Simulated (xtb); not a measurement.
**A workflow on C4H3F (SMILES C#C/C=C/F)**

We compute a geometry optimisation (singlet C4H3F, GFN1-xTB), then a structure relaxation (singlet AsF3, GFN1-xTB) of C4H3F and its partners. 

The calculation is run with xtb 6.7.1.

**1. Starting point**

The species is C4H3F (8 atoms), meant as a singlet with charge 0. SMILES: `C#C/C=C/F`. The coordinates come from a GFN2-xTB relaxation. The run starts from this shape.

Bond lengths: C1–C2 1.201 Å, C2–C3 1.408 Å, C3–C4 1.327 Å, C4–F5 1.340 Å, C1–H6 1.049 Å, C3–H7 1.082 Å, C4–H8 1.080 Å. Angles: C1–C2–C3 178.2°, C2–C3–C4 122.4°, C3–C4–F5 121.5°, C2–C1–H6 179.5°, C2–C3–H7 117.0°, C4–C3–H7 120.6°, C3–C4–H8 126.1°, F5–C4–H8 112.5°.

**2. A geometry optimisation at GFN1-xTB (run 1)**

Contents of input.xyz:

```xyz
8

C     -0.026000     1.601700     1.421740
C     -0.100330     0.847000     0.490780
C     -0.202200    -0.004800    -0.625210
C      0.194450    -1.270400    -0.591380
F      0.089810    -2.065270    -1.665650
H      0.043160     2.255210     2.239290
H     -0.623000     0.416190    -1.528310
H      0.624100    -1.779620     0.258730
```

Run with:

```sh
$ xtb input.xyz --opt tight --gfn 1 > input.out
```

The log of the run:

```text
* xtb version 6.7.1
[...]
          :  # basis functions                  26          :
[...]
          :  # electrons                        26          :
[...]
          :  Hamiltonian                  GFN1-xTB          :
[...]
          :  net charge                          0          :
          :  unpaired electrons                  0          :
[...]
   *** convergence criteria satisfied after 10 iterations ***
[...]
   *** GEOMETRY OPTIMIZATION CONVERGED AFTER 10 ITERATIONS ***
[...]
   *** convergence criteria satisfied after 3 iterations ***
[...]
         ::                     SUMMARY                     ::
         :::::::::::::::::::::::::::::::::::::::::::::::::::::
         :: total energy             -15.109752352992 Eh    ::
         :: gradient norm              0.000097833033 Eh/a0 ::
         :: HOMO-LUMO gap              4.147573829307 eV    ::
         ::.................................................::
         :: SCC energy               -15.354163789247 Eh    ::
         :: -> electrostatic           0.016435411606 Eh    ::
         :: repulsion energy           0.246517270285 Eh    ::
         :: dispersion energy         -0.002105834030 Eh    ::
         :: halogen bond corr.         0.000000000000 Eh    ::
         :: add. restraining           0.000000000000 Eh    ::
         :: total charge              -0.000000000000 e     ::
         :::::::::::::::::::::::::::::::::::::::::::::::::::::
[...]
        13        2.0000           -0.4343952             -11.8205 (HOMO)
        14                         -0.2819747              -7.6729 (LUMO)
[...]
     #   Z sym  total        # sym  WBO       # sym  WBO       # sym  WBO
 ---------------------------------------------------------------------------
     1   6 C    3.986 --     2 C    2.828     6 H    0.981     4 C    0.125
     2   6 C    3.986 --     1 C    2.828     3 C    1.130
     3   6 C    3.990 --     4 C    1.805     2 C    1.130     7 H    0.953
     4   6 C    3.866 --     3 C    1.805     8 H    0.966     5 F    0.962
                             1 C    0.125
     5   9 F    1.104 --     4 C    0.962
     6   1 H    0.993 --     1 C    0.981
     7   1 H    1.000 --     3 C    0.953
     8   1 H    1.009 --     4 C    0.966
 ---------------------------------------------------------------------------
[...]
          | TOTAL ENERGY              -15.109752352992 Eh   |
          | GRADIENT NORM               0.000097833033 Eh/α |
          | HOMO-LUMO GAP               4.147573829307 eV   |
           -------------------------------------------------
[...]
```

Standard error:

```text
normal termination of xtb
```

It also wrote xtbopt.xyz:

```text
8
 energy: -15.109752352992 gnorm: 0.000097833033 xtb: 6.7.1
C           -0.02281072373394        1.60246628699073        1.42758418973757
C           -0.10680923035227        0.86294379209233        0.48216405975970
C           -0.20589815083098       -0.00624730828390       -0.63099202501761
C            0.19770651297421       -1.27135473305303       -0.58752467972681
F            0.08523451588772       -2.05252583340718       -1.65864559394772
H            0.04790444260998        2.25750495521318        2.25423909611809
H           -0.63086958213119        0.39726334807110       -1.54400530244317
H            0.63553221557646       -1.79004050762322        0.25717025551994
```

Run time: 0.085 s. Hardware: 1 thread of Intel Xeon Platinum 8488C (Sapphire Rapids), shared host.

The path in brief:

```
step  energy from the first frame kept (eV)
   0                                 0.0000
   1                                -0.0064
   2                                -0.0074
   3                                -0.0074
   4                                -0.0077
   5                                -0.0078
   6                                -0.0078
   7                                -0.0078
   8                                -0.0079
   9                                -0.0079
```

After the run. Bond lengths: C1–C2 1.203 Å, C2–C3 1.416 Å, C3–C4 1.329 Å, C4–F5 1.330 Å, C1–H6 1.057 Å, C3–H7 1.085 Å, C4–H8 1.084 Å. Angles: C1–C2–C3 179.9°, C2–C3–C4 122.5°, C3–C4–F5 120.5°, C2–C1–H6 179.6°, C2–C3–H7 117.4°, C4–C3–H7 120.0°, C3–C4–H8 127.2°, F5–C4–H8 112.4°.

**3. AsF3: a geometry optimisation at GFN1-xTB (run 2)**

Contents of struc.xyz:

```xyz
4

F     -0.42249     0.40077     1.33668
As    -0.49324    -0.48821    -0.13419
F      1.19149    -0.83332    -0.10676
F     -0.27577     0.92076    -1.09573
```

Run with:

```sh
$ xtb struc.xyz --opt tight --gfn 1 | tee xtb.out
```

The log of the run:

```text
* xtb version 6.7.1
[...]
          :  # basis functions                  22          :
[...]
          :  # electrons                        26          :
[...]
          :  Hamiltonian                  GFN1-xTB          :
[...]
          :  net charge                          0          :
          :  unpaired electrons                  0          :
[...]
   *** convergence criteria satisfied after 9 iterations ***
[...]
   *** GEOMETRY OPTIMIZATION CONVERGED AFTER 3 ITERATIONS ***
[...]
   *** convergence criteria satisfied after 3 iterations ***
[...]
         ::                     SUMMARY                     ::
         :::::::::::::::::::::::::::::::::::::::::::::::::::::
         :: total energy             -17.858226051324 Eh    ::
         :: gradient norm              0.000325384458 Eh/a0 ::
         :: HOMO-LUMO gap              6.661238680831 eV    ::
         ::.................................................::
         :: SCC energy               -17.865220391092 Eh    ::
         :: -> electrostatic           0.045574710883 Eh    ::
         :: repulsion energy           0.007656463129 Eh    ::
         :: dispersion energy         -0.000662123361 Eh    ::
         :: halogen bond corr.         0.000000000000 Eh    ::
         :: add. restraining           0.000000000000 Eh    ::
         :: total charge              -0.000000000000 e     ::
         :::::::::::::::::::::::::::::::::::::::::::::::::::::
[...]
        13        2.0000           -0.5736431             -15.6096 (HOMO)
        14                         -0.3288471              -8.9484 (LUMO)
[...]
     #   Z sym  total        # sym  WBO       # sym  WBO       # sym  WBO
 ---------------------------------------------------------------------------
     1   9 F    1.421 --     2 As   1.321
     2  33 As   3.964 --     4 F    1.321     3 F    1.321     1 F    1.321
     3   9 F    1.421 --     2 As   1.321
     4   9 F    1.421 --     2 As   1.321
 ---------------------------------------------------------------------------
[...]
          | TOTAL ENERGY              -17.858226051324 Eh   |
          | GRADIENT NORM               0.000325384458 Eh/α |
          | HOMO-LUMO GAP               6.661238680831 eV   |
           -------------------------------------------------
[...]
```

Standard error:

```text
normal termination of xtb
```

It also wrote xtbopt.xyz:

```text
4
 energy: -17.858226051324 gnorm: 0.000325384458 xtb: 6.7.1
F           -0.43556094437388        0.39889827451161        1.35318653319691
As          -0.47801915009589       -0.47311282579463       -0.13004617510898
F            1.20062871042752       -0.85217869830062       -0.11002956608704
F           -0.28705861595776        0.92639324958364       -1.11311079200089
```

Run time: 0.052 s. Hardware: 1 thread of Intel Xeon Platinum 8488C (Sapphire Rapids), shared host.

Steps, from the record of the run:

| step | energy from the first frame kept (eV) |
| --- | --- |
| 0 | 0.0000 |
| 1 | -0.0078 |
| 2 | -0.0078 |

After the run. Bond lengths: F1–As2 1.721 Å, As2–F3 1.721 Å, As2–F4 1.721 Å. Angles: F1–As2–F3 94.4°, F1–As2–F4 94.4°, F3–As2–F4 94.4°.

**4. Outcome**

```
                                quantity         value
run 1, GFN1-xTB: total energy at the end  -15.10975 Eh
          run 1, GFN1-xTB: dipole moment        1.28 D
            run 1, GFN1-xTB: HOMO energy     -11.82 eV
            run 1, GFN1-xTB: LUMO energy      -7.67 eV
          run 1, GFN1-xTB: HOMO–LUMO gap       4.15 eV
      run 1, GFN1-xTB: dispersion energy  -5.53 kJ/mol
           AsF3: total energy at the end  -17.85823 Eh
                     AsF3: dipole moment        2.36 D
                       AsF3: HOMO energy     -15.61 eV
                       AsF3: LUMO energy      -8.95 eV
                     AsF3: HOMO–LUMO gap       6.66 eV
                 AsF3: dispersion energy  -1.74 kJ/mol
```

What this shows: The optimisation (run 1, GFN1-xTB) took 10 steps and changed the energy by -0.008 eV. Mulliken charges (run 1, GFN1-xTB) run from -0.24 on F5 to +0.23 on C4. The optimisation (AsF3) took 3 steps and changed the energy by -0.008 eV.
